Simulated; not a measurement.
# Sc2BN: what a guessed cell relaxes into, part 3 of 3

The task: take a trial cell of Sc2BN to zero force and stress.

DFT PBE, scalar-relativistic, plane waves, PAW. The steps go on from the part before.

## Step 5: Final relaxation

The end of the coarse run is made exact in the group found at a tolerance of 0.06 Å and reduced to its primitive cell. The moments had died out, so spin is switched off.

Contents of input.yaml:

```yaml
crystal:
  lattice:
    - [4.3302387785, 0.0, 0.0]
    - [0.0, 4.3302387785, 0.0]
    - [0.0, 0.0, 6.3260776434]
  atoms:
    - { symbol: Sc, position: [0.0, 0.0, 0.0] }
    - { symbol: Sc, position: [0.5, 0.5, 0.0] }
    - { symbol: Sc, position: [0.0, 0.0, 0.5] }
    - { symbol: Sc, position: [0.5, 0.5, 0.5] }
    - { symbol: B, position: [0.5, 0.0, 0.7380526639] }
    - { symbol: B, position: [0.0, 0.5, 0.2619473361] }
    - { symbol: "N", position: [0.5, 0.0, 0.9757144921] }
    - { symbol: "N", position: [0.0, 0.5, 0.0242855079] }
basis:
  ecutwfc: 420
kpoints:
  mp_grid: { grid: [10, 10, 6] }
hamiltonian:
  xc: pbe
scf:
  occupations: { method: gaussian, width: 0.1 }
output:
  forces: true
  stress: true
  eigenvalues: true
relax:
  adjacent_minimum: "off"
  f_tol: 0.01
  max_steps: 80
  cell: { stress_tol: 0.05 }
```

Started as:

```
> dft run input.yaml --threads 1 --pin off --max-ram 2560MiB --backend cpu --events-out ev --progress --plain --runs-dir out
```

Standard output:

```text
Warning: RAYON_NUM_THREADS=1 ignored (pool sized by the plan → 1); use --threads N
Engine: dft, x86_64-unknown-linux-gnu
Pseudopotentials: kind: paw
Pseudopotential: Sc, paw, valence charge 11, recommended cutoff 420 eV (normal), Sc.paw
Pseudopotential: B, paw, valence charge 3, recommended cutoff 420 eV (normal), B.paw
Pseudopotential: N, paw, valence charge 5, recommended cutoff 420 eV (normal), N.paw
Functional definition: PBE
  parameter kappa = 0.804
  parameter beta = 0.06672455060314922
  exchange = pbe_x(kappa = kappa, mu = beta*pi^2/3)
  correlation = pbe_c(beta = beta)
Crystal: 8 atoms, lattice volume = 118.620 Å³
Basis set: ecut = 420 eV, 2317 PW (Γ), exchange–correlation on 60×60×90 points (8 copies of the dense FFT grid, shifted against one another)
Bands: 38, of which v1, the nominal top of the filled ones, is band 30 counted from 1 (29 counted from 0)
Symmetry: 16 space group operations
Space group: P4/nmm (ITA 129), of the structure as read, at distance tolerance 4.9e-5 Å
k-points: 84 of 600
Non-local potential: Sc, projectors of the file, l = 0: 3, l = 1: 2, l = 2: 3, l = 3: 1
Non-local potential: B, projectors of the file, l = 0: 2, l = 1: 2, l = 2: 1
Non-local potential: N, projectors of the file, l = 0: 2, l = 1: 2, l = 2: 1
PAW form: soft (Blöchl's): semilocal exchange-correlation on the pseudo side does not see the compensation charge
PAW one-centre angular grid: Sc, 590 points (default); XC on 64 Gauss nodes
PAW one-centre angular grid: B, 110 points (default); XC on 64 Gauss nodes
PAW one-centre angular grid: N, 110 points (default); XC on 64 Gauss nodes
Initial density: superposition of atomic densities (neutral atoms: chi_scale 0, normalization atom), corrected by the library's trained network
Initial wavefunctions: pseudopotential atomic-orbital guess
Functional: x = pbe(κ = 0.804, μ = 0.2195149727645171), c = pbe(β = 0.06672455060314922)
SCF iter   1: F=—  HF=-9628.046905 eV  |F-HF|=—  |Δ(HF+E_count)|=         —  Δρ=1.12e-2  dr2=5.87e-1  ethr=1.77e-3  ⟨swp⟩=5.0  Hψ=12806  notcnv=0
preconditioner: auto → Kerker (q_TF=auto, 2.435 Å⁻¹)  [metal: Δε(μ)=0.006 eV  Ē_g=6.699 eV  σ=0.100 eV  W_gap=0.03  n_scr=28 (ndim 8)  ℏωp=18.0 eV  f_vac=0.000  D(μ)=3.74/eV (n_scr^D=28)]
SCF iter   2: F=—  HF=-9628.003430 eV  |F-HF|=—  |Δ(HF+E_count)|=   4.35e-2  Δρ=6.41e-3  dr2=2.09e-1  ethr=9.79e-4  ⟨swp⟩=1.0  Hψ=3868  notcnv=0  defer=4
SCF iter   3: F=—  HF=-9627.981743 eV  |F-HF|=—  |Δ(HF+E_count)|=   2.17e-2  Δρ=1.92e-3  dr2=6.55e-3  ethr=3.48e-4  ⟨swp⟩=2.0  Hψ=3768  notcnv=0  defer=4
SCF iter   4: F=—  HF=-9627.980984 eV  |F-HF|=—  |Δ(HF+E_count)|=   7.59e-4  Δρ=7.51e-4  dr2=1.39e-3  ethr=1.09e-5  ⟨swp⟩=2.2  Hψ=4074  notcnv=0  defer=4
SCF iter   5: F=—  HF=-9627.980874 eV  |F-HF|=—  |Δ(HF+E_count)|=   1.10e-4  Δρ=2.31e-4  dr2=9.29e-5  ethr=2.31e-6  ⟨swp⟩=2.1  Hψ=3901  notcnv=0  defer=4
SCF iter   6: F=—  HF=-9627.980714 eV  |F-HF|=—  |Δ(HF+E_count)|=   1.59e-4  Δρ=7.69e-5  dr2=1.37e-5  ethr=1.55e-7  ⟨swp⟩=2.0  Hψ=4350  notcnv=0  defer=156
SCF iter   7: F=—  HF=-9627.980715 eV  |F-HF|=—  |Δ(HF+E_count)|=   1.00e-6  Δρ=2.27e-5  dr2=7.96e-7  ethr=2.29e-8  ⟨swp⟩=2.0  Hψ=3903  notcnv=0  defer=156
SCF iter   8: F=-9627.980715 eV  HF=-9627.980715 eV  |F-HF|=7.32e-9  |Δ(HF+E_count)|=   1.35e-7  Δρ=6.48e-6  dr2=5.66e-8  ethr=1.67e-10  ⟨swp⟩=9.3  Hψ=12613  notcnv=0
SCF 1 converged in 8 iterations: F = -9627.980715 eV  dr2 = 5.66e-8
relax step   1: F+E_penalty+E_count = -9627.98071543 eV  Δ(F+E_penalty+E_count) = +0.000e0 eV  max|allowed force component| = 3.312e-2 eV/Å  Δτ_max = 0.0000 Å  P = +0.001 GPa  Ω = 118.620 Å³  (8 SCF iters, dr2 threshold 1.00e-7 eV, accepted)
Crystal: 8 atoms, lattice volume = 119.052 Å³
Initial density: handed on by an earlier stage of this run
Initial wavefunctions: those handed on with the density
iter 1 solved again at ethr=1.27e-6 eV; its pass at ethr=3.10e-3 eV (dr2=7.64e-4 eV) is discarded
SCF iter   1: F=—  HF=-9627.979812 eV  |F-HF|=—  |Δ(HF+E_count)|=         —  Δρ=7.32e-4  dr2=6.29e-4  ethr=1.27e-6  ⟨swp⟩=2.0  Hψ=15409  notcnv=0
preconditioner: auto → Kerker (q_TF=auto, 2.434 Å⁻¹)  [metal: Δε(μ)=0.011 eV  Ē_g=6.528 eV  σ=0.100 eV  W_gap=0.06  n_scr=28 (ndim 8)  ℏωp=18.0 eV  f_vac=0.000  D(μ)=4.01/eV (n_scr^D=36)]
SCF iter   2: F=—  HF=-9627.979743 eV  |F-HF|=—  |Δ(HF+E_count)|=   6.94e-5  Δρ=3.68e-4  dr2=1.67e-4  ethr=1.05e-6  ⟨swp⟩=2.0  Hψ=3666  notcnv=0
SCF iter   3: F=—  HF=-9627.979559 eV  |F-HF|=—  |Δ(HF+E_count)|=   1.84e-4  Δρ=1.16e-4  dr2=2.45e-5  ethr=2.78e-7  ⟨swp⟩=2.2  Hψ=3793  notcnv=0
SCF iter   4: F=—  HF=-9627.979557 eV  |F-HF|=—  |Δ(HF+E_count)|=   2.22e-6  Δρ=3.18e-5  dr2=1.64e-6  ethr=4.08e-8  ⟨swp⟩=2.0  Hψ=4156  notcnv=0
SCF iter   5: F=—  HF=-9627.979557 eV  |F-HF|=—  |Δ(HF+E_count)|=   1.56e-7  Δρ=9.60e-6  dr2=1.88e-7  ethr=2.74e-9  ⟨swp⟩=2.0  Hψ=3947  notcnv=0
SCF iter   6: F=-9627.979557 eV  HF=-9627.979557 eV  |F-HF|=3.02e-10  |Δ(HF+E_count)|=   1.98e-8  Δρ=3.06e-6  dr2=1.38e-8  ethr=2.79e-10  ⟨swp⟩=4.3  Hψ=9047  notcnv=0
SCF 2 converged in 6 iterations: F = -9627.979557 eV  dr2 = 1.38e-8
relax step   2: F+E_penalty+E_count = -9627.97955701 eV  Δ(F+E_penalty+E_count) = +1.158e-3 eV  max|allowed force component| = 5.608e-2 eV/Å  Δτ_max = 0.0086 Å  P = -0.208 GPa  Ω = 119.052 Å³  energy of the carried Pulay correction = -5.593e-4 eV  (6 SCF iters, dr2 threshold 1.68e-7 eV, rejected (line search))
Crystal: 8 atoms, lattice volume = 118.770 Å³
iter 1 solved again at ethr=5.34e-7 eV; its pass at ethr=3.10e-3 eV (dr2=3.20e-4 eV) is discarded
SCF iter   1: F=—  HF=-9627.981056 eV  |F-HF|=—  |Δ(HF+E_count)|=         —  Δρ=4.54e-4  dr2=2.65e-4  ethr=5.34e-7  ⟨swp⟩=2.0  Hψ=15238  notcnv=0
preconditioner: auto → Kerker (q_TF=auto, 2.435 Å⁻¹)  [metal: Δε(μ)=0.013 eV  Ē_g=6.524 eV  σ=0.100 eV  W_gap=0.07  n_scr=28 (ndim 8)  ℏωp=18.0 eV  f_vac=0.000  D(μ)=4.04/eV (n_scr^D=36)]
SCF iter   2: F=—  HF=-9627.981033 eV  |F-HF|=—  |Δ(HF+E_count)|=   2.33e-5  Δρ=2.45e-4  dr2=8.61e-5  ethr=4.42e-7  ⟨swp⟩=2.0  Hψ=3413  notcnv=0
SCF iter   3: F=—  HF=-9627.980856 eV  |F-HF|=—  |Δ(HF+E_count)|=   1.77e-4  Δρ=7.43e-5  dr2=1.06e-5  ethr=1.43e-7  ⟨swp⟩=2.1  Hψ=3798  notcnv=0
SCF iter   4: F=—  HF=-9627.980853 eV  |F-HF|=—  |Δ(HF+E_count)|=   2.31e-6  Δρ=2.34e-5  dr2=7.89e-7  ethr=1.77e-8  ⟨swp⟩=2.0  Hψ=4168  notcnv=0
SCF iter   5: F=—  HF=-9627.980853 eV  |F-HF|=—  |Δ(HF+E_count)|=   2.99e-8  Δρ=5.91e-6  dr2=6.53e-8  ethr=1.32e-9  ⟨swp⟩=2.0  Hψ=4086  notcnv=0
SCF iter   6: F=—  HF=-9627.980853 eV  |F-HF|=—  |Δ(HF+E_count)|=   1.19e-8  Δρ=1.78e-6  dr2=5.66e-9  ethr=1.09e-10  ⟨swp⟩=2.0  Hψ=4152  notcnv=0
SCF iter   7: F=—  HF=-9627.980853 eV  |F-HF|=—  |Δ(HF+E_count)|=   1.36e-9  Δρ=4.37e-7  dr2=2.56e-10  ethr=9.43e-12  ⟨swp⟩=2.0  Hψ=4224  notcnv=0
SCF iter   8: F=-9627.980853 eV  HF=-9627.980853 eV  |F-HF|=1.82e-12  |Δ(HF+E_count)|=  6.37e-11  Δρ=1.26e-7  dr2=1.53e-11  ethr=1.00e-12  ⟨swp⟩=4.1  Hψ=9737  notcnv=0
SCF 3 converged in 8 iterations: F = -9627.980853 eV  dr2 = 1.53e-11
relax step   3: F+E_penalty+E_count = -9627.98085337 eV  Δ(F+E_penalty+E_count) = -1.379e-4 eV  max|allowed force component| = 1.461e-2 eV/Å  Δτ_max = 0.0028 Å  P = -0.044 GPa  Ω = 118.770 Å³  energy of the carried Pulay correction = -1.938e-4 eV  (8 SCF iters, accepted)
Crystal: 8 atoms, lattice volume = 118.764 Å³
iter 1 solved again at ethr=1.02e-7 eV; its pass at ethr=3.10e-3 eV (dr2=6.12e-5 eV) is discarded
SCF iter   1: F=—  HF=-9627.981051 eV  |F-HF|=—  |Δ(HF+E_count)|=         —  Δρ=1.84e-4  dr2=5.91e-5  ethr=1.02e-7  ⟨swp⟩=1.5  Hψ=12597  notcnv=0
preconditioner: auto → Kerker (q_TF=auto, 2.435 Å⁻¹)  [metal: Δε(μ)=0.013 eV  Ē_g=6.530 eV  σ=0.100 eV  W_gap=0.07  n_scr=28 (ndim 8)  ℏωp=18.0 eV  f_vac=0.000  D(μ)=4.05/eV (n_scr^D=36)]
SCF iter   2: F=—  HF=-9627.980880 eV  |F-HF|=—  |Δ(HF+E_count)|=   1.71e-4  Δρ=8.31e-5  dr2=1.41e-5  ethr=9.85e-8  ⟨swp⟩=2.4  Hψ=4302  notcnv=0
SCF iter   3: F=—  HF=-9627.980875 eV  |F-HF|=—  |Δ(HF+E_count)|=   5.27e-6  Δρ=1.89e-5  dr2=7.78e-7  ethr=2.35e-8  ⟨swp⟩=2.1  Hψ=3818  notcnv=0
SCF iter   4: F=—  HF=-9627.980876 eV  |F-HF|=—  |Δ(HF+E_count)|=   5.67e-7  Δρ=6.03e-6  dr2=8.15e-8  ethr=1.30e-9  ⟨swp⟩=2.2  Hψ=4165  notcnv=0
iter 5 did not close the SCF: its close was put off for the readings that it lacked (scf_convergence_deferred on its scf_iter line)
SCF iter   5: F=-9627.980876 eV  HF=-9627.980876 eV  |F-HF|=1.22e-9  |Δ(HF+E_count)|=   4.44e-9  Δρ=1.77e-6  dr2=6.75e-9  ethr=1.36e-10  ⟨swp⟩=2.1  Hψ=3653  notcnv=0
SCF iter   6: F=-9627.980876 eV  HF=-9627.980876 eV  |F-HF|=2.91e-11  |Δ(HF+E_count)|=  5.82e-10  Δρ=4.51e-7  dr2=3.12e-10  ethr=1.12e-11  ⟨swp⟩=2.0  Hψ=9385  notcnv=0
SCF 4 converged in 6 iterations: F = -9627.980876 eV  dr2 = 3.12e-10
relax step   4: F+E_penalty+E_count = -9627.98087562 eV  Δ(F+E_penalty+E_count) = -2.224e-5 eV  max|allowed force component| = 1.197e-2 eV/Å  Δτ_max = 0.0014 Å  P = +0.006 GPa  Ω = 118.764 Å³  energy of the carried Pulay correction = -1.870e-4 eV  (6 SCF iters, dr2 threshold 1.33e-8 eV, accepted)
Crystal: 8 atoms, lattice volume = 118.768 Å³
iter 1 solved again at ethr=5.88e-8 eV; its pass at ethr=3.10e-3 eV (dr2=3.53e-5 eV) is discarded
SCF iter   1: F=—  HF=-9627.981051 eV  |F-HF|=—  |Δ(HF+E_count)|=         —  Δρ=1.26e-4  dr2=3.63e-5  ethr=5.88e-8  ⟨swp⟩=2.4  Hψ=14943  notcnv=0
preconditioner: auto → Kerker (q_TF=auto, 2.435 Å⁻¹)  [metal: Δε(μ)=0.013 eV  Ē_g=6.529 eV  σ=0.100 eV  W_gap=0.07  n_scr=28 (ndim 8)  ℏωp=18.0 eV  f_vac=0.000  D(μ)=4.05/eV (n_scr^D=36)]
SCF iter   2: F=—  HF=-9627.980885 eV  |F-HF|=—  |Δ(HF+E_count)|=   1.66e-4  Δρ=6.49e-5  dr2=1.10e-5  ethr=5.88e-8  ⟨swp⟩=2.2  Hψ=4665  notcnv=0
SCF iter   3: F=—  HF=-9627.980883 eV  |F-HF|=—  |Δ(HF+E_count)|=   2.11e-6  Δρ=1.10e-5  dr2=1.86e-7  ethr=1.83e-8  ⟨swp⟩=2.0  Hψ=3529  notcnv=0
SCF iter   4: F=—  HF=-9627.980882 eV  |F-HF|=—  |Δ(HF+E_count)|=   4.53e-7  Δρ=3.80e-6  dr2=2.49e-8  ethr=3.10e-10  ⟨swp⟩=2.0  Hψ=4341  notcnv=0
iter 5 did not close the SCF: its close was put off for the readings that it lacked (scf_convergence_deferred on its scf_iter line)
SCF iter   5: F=-9627.980882 eV  HF=-9627.980882 eV  |F-HF|=1.29e-10  |Δ(HF+E_count)|=   1.44e-9  Δρ=1.31e-6  dr2=2.04e-9  ethr=4.15e-11  ⟨swp⟩=2.0  Hψ=4180  notcnv=0
SCF iter   6: F=-9627.980882 eV  HF=-9627.980882 eV  |F-HF|=0.00e0  |Δ(HF+E_count)|=  4.38e-10  Δρ=3.81e-7  dr2=2.19e-10  ethr=3.40e-12  ⟨swp⟩=1.6  Hψ=8033  notcnv=0
SCF 5 converged in 6 iterations: F = -9627.980882 eV  dr2 = 2.19e-10
relax step   5: F+E_penalty+E_count = -9627.98088218 eV  Δ(F+E_penalty+E_count) = -6.559e-6 eV  max|allowed force component| = 9.990e-4 eV/Å  Δτ_max = 0.0008 Å  P = +0.004 GPa  Ω = 118.768 Å³  energy of the carried Pulay correction = -1.922e-4 eV  (6 SCF iters, dr2 threshold 8.96e-9 eV, accepted)
Initial wavefunctions: pseudopotential atomic-orbital guess (no wavefunctions were taken with the density)
iter 1 solved again at ethr=8.67e-7 eV; its pass at ethr=3.10e-3 eV (dr2=5.20e-4 eV) is discarded
SCF iter   1: F=—  HF=-9627.981206 eV  |F-HF|=—  |Δ(HF+E_count)|=         —  Δρ=1.30e-5  dr2=4.24e-8  ethr=8.67e-7  ⟨swp⟩=2.8  Hψ=19612  notcnv=0
eigensolver tolerance schedule: the retry pair's looser diagonalisation over-reported the residual by 12250.28 of it (diagonalisation noise at an unbounded share of the residual, at the tolerance the schedule requests for it); recorded, not acted on — ethr = c·dr2/N_el stays at c = 1.0e-1
SCF iter   2: F=—  HF=-9627.981042 eV  |F-HF|=—  |Δ(HF+E_count)|=   1.64e-4  Δρ=6.66e-6  dr2=1.00e-8  ethr=7.07e-11  ⟨swp⟩=3.0  Hψ=7725  notcnv=0
SCF iter   3: F=—  HF=-9627.981042 eV  |F-HF|=—  |Δ(HF+E_count)|=   3.44e-8  Δρ=4.38e-6  dr2=4.08e-9  ethr=1.67e-11  ⟨swp⟩=1.0  Hψ=3192  notcnv=0
iter 4 did not close the SCF: its close was put off for the readings that it lacked (scf_convergence_deferred on its scf_iter line)
SCF iter   4: F=-9627.981042 eV  HF=-9627.981042 eV  |F-HF|=4.37e-11  |Δ(HF+E_count)|=   2.53e-8  Δρ=2.25e-7  dr2=7.33e-11  ethr=6.81e-12  ⟨swp⟩=2.0  Hψ=4346  notcnv=0
iter 5 did not close the SCF: its close was put off for the readings that it lacked (scf_convergence_deferred on its scf_iter line)
SCF iter   5: F=-9627.981042 eV  HF=-9627.981042 eV  |F-HF|=5.46e-12  |Δ(HF+E_count)|=  5.46e-12  Δρ=9.58e-8  dr2=1.56e-11  ethr=1.00e-12  ⟨swp⟩=1.0  Hψ=3192  notcnv=0
iter 6 did not close the SCF: its close was put off for the readings that it lacked (scf_convergence_deferred on its scf_iter line)
SCF iter   6: F=-9627.981042 eV  HF=-9627.981042 eV  |F-HF|=1.82e-12  |Δ(HF+E_count)|=  1.82e-12  Δρ=4.71e-8  dr2=4.74e-12  ethr=1.00e-12  ⟨swp⟩=1.0  Hψ=3192  notcnv=0
iter 7 did not close the SCF: its close was put off for the readings that it lacked (scf_convergence_deferred on its scf_iter line)
SCF iter   7: F=-9627.981042 eV  HF=-9627.981042 eV  |F-HF|=3.64e-12  |Δ(HF+E_count)|=    0.00e0  Δρ=2.40e-8  dr2=3.35e-13  ethr=1.00e-12  ⟨swp⟩=1.0  Hψ=3192  notcnv=0
SCF iter   8: F=-9627.981042 eV  HF=-9627.981042 eV  |F-HF|=1.82e-12  |Δ(HF+E_count)|=    0.00e0  Δρ=8.81e-9  dr2=5.37e-14  ethr=1.00e-12  ⟨swp⟩=2.0  Hψ=7363  notcnv=0
SCF 6 converged in 8 iterations: F = -9627.981042 eV  dr2 = 5.37e-14
relax step   6: F+E_penalty+E_count = -9627.98104235 eV  Δ(F+E_penalty+E_count) = -1.602e-4 eV  max|allowed force component| = 1.155e-3 eV/Å  Δτ_max = 0.0000 Å  P = +0.006 GPa  Ω = 118.768 Å³  stress off target by 1.10e-2 GPa  SCF on the basis re-selected at this cell (its energy is not comparable with the rows above)  (8 SCF iters)
basis re-selected at this cell: Δ(F+E_penalty+E_count) = -1.602e-4 eV, ΔP = +0.002 GPa vs the last step (what re-selecting the basis moved, of the pressure what is left beyond the Pulay correction that the steps carried, after the strain that the cell walked since its last selection, with what the two solves' SCF thresholds leave and, on support functions, any second-order correction that the steps lacked; it is no measure of the basis error at this ecutwfc). This SCF's stress stands 1.10e-2 GPa from its target on what of the cell is left free (relax.cell.stress_tol is 5.00e-2 GPa) and its largest allowed force component is 1.15e-3 eV/Å (relax.f_tol is 1.00e-2 eV/Å): within both
SCF converged after 8 iterations
Free energy (F): -9627.981042 eV
Harris-Foulkes:  -9627.981042 eV  (|F-HF|=1.82e-12)
Internal energy: -9627.960791 eV  (E = F + TS)
E sigma→0 (E₀):  -9627.970917 eV
Entropy (-TS):   -0.020251 eV (-2.531 meV/atom)
Fermi energy:    10.004344 eV
--- Per-component energies (eV) ---
  E_band       = -605.185784
  E_kinetic    = 1406.184000
  E_local      = -4026.996524  (includes V_loc(G=0)·N_el)
  E_nonlocal   = 444.024546
  E_hartree    = 1413.592418
  E_xc         = -603.859524
  E_vxc        = -748.590164  (∫ρ·V_xc dr)
  E_paw        = -4233.139543  (= ΣΔE_a)
  E_vpaw       = -506.992709  (= ΣTr[D̂ρ^β])
  E_aug_tail   = 0.000229  (compensation charges beyond the density's cutoff)
  E_ewald      = -4027.766394
  E_smearing   = -0.020251  (= −TS)
  E_closure    = -0.000000  (closes the sum)
  Σ components = -9627.981042   (vs F -9627.981042, Δ=0.00e0)
--- Forces (eV/Å), atoms counted from 1 ---
  atom   1  Sc     0.00000000     0.00000000     0.00000000
  atom   2  Sc     0.00000000     0.00000000     0.00000000
  atom   3  Sc     0.00000000     0.00000000    -0.00000000
  atom   4  Sc     0.00000000     0.00000000    -0.00000000
  atom   5  B      0.00000000     0.00000000    -0.00115465
  atom   6  B      0.00000000     0.00000000     0.00115465
  atom   7  N      0.00000000     0.00000000    -0.00005759
  atom   8  N      0.00000000     0.00000000     0.00005759
  max |Σ_I F_I| component: 2.08e-17 eV/Å
--- Stress (GPa, compression-positive) ---
        0.010966       0.000000       0.000000
        0.000000       0.010966       0.000000
        0.000000       0.000000      -0.003062
  P = ⅓ Tr σ = 0.0063 GPa (0.063 kbar)
--- Band table (eV; the first three rows and the last of 84) ---
  k-point 0: bands = ["-39.6278", "-39.5418", "-38.8644", "-38.7631", "-18.4018", "-18.4018", "-18.3072", "-18.2066", "-18.0661", "-18.0661", "-17.7292", "-17.7292", "-17.5768", "-17.4779", "-17.3360", "-17.3360", "-5.8688", "-5.4002", "3.3682", "3.3978", "5.4105", "6.0667", "6.0667", "6.6060", "6.7644", "6.7644", "9.3591", "9.5613", "9.5613", "9.7162", "10.3489", "10.4829", "10.5672", "11.0147", "11.0147", "12.5288", "12.5288", "12.9775"]
  k-point 1: bands = ["-39.6277", "-39.5418", "-38.8645", "-38.7632", "-18.4016", "-18.4016", "-18.2998", "-18.2009", "-18.0661", "-18.0661", "-17.7294", "-17.7294", "-17.5852", "-17.4842", "-17.3360", "-17.3360", "-5.8661", "-5.4010", "3.0132", "3.7668", "5.4813", "6.0403", "6.0403", "6.6312", "6.8098", "6.8098", "9.2045", "9.6133", "9.6133", "9.7450", "10.3127", "10.6081", "10.6529", "10.8967", "10.8967", "12.3098", "12.3098", "13.3892"]
  k-point 2: bands = ["-39.6276", "-39.5417", "-38.8647", "-38.7633", "-18.4013", "-18.4013", "-18.2843", "-18.1893", "-18.0660", "-18.0660", "-17.7297", "-17.7297", "-17.6026", "-17.4971", "-17.3362", "-17.3362", "-5.8607", "-5.4027", "2.7607", "4.0186", "5.7242", "5.9948", "5.9948", "6.6139", "6.8940", "6.8940", "8.9051", "9.7743", "9.7743", "9.8168", "10.2258", "10.5619", "10.5619", "10.6870", "11.1454", "12.3045", "12.3045", "12.9457"]
  k-point 83: bands = ["-39.5838", "-39.5838", "-38.8125", "-38.8125", "-18.4583", "-18.4583", "-18.2276", "-18.2276", "-18.0306", "-18.0306", "-17.9050", "-17.9050", "-17.5513", "-17.5513", "-17.2602", "-17.2602", "-4.7515", "-4.7515", "3.7327", "3.7327", "4.1526", "4.1526", "5.6044", "5.6044", "6.8672", "6.8672", "8.0562", "8.0562", "9.5072", "9.5072", "10.0746", "10.0746", "10.7542", "10.7542", "12.0524", "12.0524", "12.9251", "12.9251"]
--- Relaxed structure (5 steps of the walk, 4 accepted, 1 SCFs on fresh bases) ---
  F+E_penalty+E_count = -9627.98104235 eV   max|allowed force component| = 1.155e-3 eV/Å   (the final SCF, on the basis selected at the relaxed cell)
  cell:  # Å, volume = 118.7684 Å³
    - [4.327764127474721, -1.8564545760572822e-35, 0.0]
    - [-1.8564545760572822e-35, 4.327764127474721, 0.0]
    - [0.0, 0.0, 6.34123422015251]
  atoms:
    - { symbol: Sc, position: [1.4116012850435227e-37, -1.6287707135117572e-38, 0.0] }
    - { symbol: Sc, position: [0.5, 0.5, 0.0] }
    - { symbol: Sc, position: [-1.8459401419799914e-37, 4.886312140535271e-38, 0.5] }
    - { symbol: Sc, position: [0.5, 0.5, 0.5] }
    - { symbol: B, position: [0.5, 5.429235711706028e-39, 0.7383990591268016] }
    - { symbol: B, position: [-3.2575414270235164e-38, 0.5, 0.26160094087319835] }
    - { symbol: N, position: [0.5, -8.143853567558741e-38, 0.975306529110764] }
    - { symbol: N, position: [-1.0858471423411387e-38, 0.5, 0.024693470889235992] }
```

Wall time 4.6 min (1 thread of Intel Xeon at 2.50GHz (Skylake/Cascade Lake), shared host); peak memory 0.6 GiB.

The steps of the relaxation:

| step | energy from step 1 (eV/cell) | largest force component (eV/Å) | pressure (GPa) | volume (Å³) |
| --- | --- | --- | --- | --- |
| 1 | 0.0000 | 0.0331 | 0.00 | 118.62 |
| 2 | 0.0012 | 0.0561 | -0.21 | 119.05 |
| 3 | -0.0001 | 0.0146 | -0.04 | 118.77 |
| 4 | -0.0002 | 0.0120 | 0.01 | 118.76 |
| 5 | -0.0002 | 0.0010 | 0.00 | 118.77 |
| 6 | -0.0003 | 0.0012 | 0.01 | 118.77 |

Step 1 is the start. Step 6 repeats the geometry before it on a plane-wave basis chosen anew for that cell, so its energy need not be comparable with the rows above. Step 2 was tried and not accepted.

|  | before | after | change |
| --- | --- | --- | --- |
| a (Å) | 4.330 | 4.328 | -0.1 % |
| b (Å) | 4.330 | 4.328 | -0.1 % |
| c (Å) | 6.326 | 6.341 | +0.2 % |
| volume (Å³/atom) | 14.83 | 14.85 | +0.1 % |
| shortest distance (Å) | 1.503 | 1.502 | -0.1 % |
| space group (0.01 Å) | P4/nmm | P4/nmm | same |

The run keeps the 16 symmetry operations of the start, so it could not have lowered the symmetry.

## Step 6: Results

What follows sums up all 3 parts. Changes of volume or cell count from the first structure of part 1.

| quantity | value |
| --- | --- |
| symmetry at the end (tolerance 0.05 Å) | space group P4/nmm (No. 129) |
| conventional cell | a = 4.328 Å, b = 4.328 Å, c = 6.341 Å, α = 90.00°, β = 90.00°, γ = 90.00° |
| volume | 14.85 Å³/atom |
| energy over the elements (uncorrected; H, N, O, F and Cl as molecules) | -0.61 eV/atom |
| gap on the mesh | none (metal) |

In words: The space group P4/nmm (No. 129) is kept, and the volume per atom shrinks by 5.6 % from the first guess. It lies below the elements, which doesn't yet make it stable: competing phases were not computed in this session. No finished test with a distortion of lower symmetry is shown, so the end may be a saddle point. Other magnetic orders were not searched.
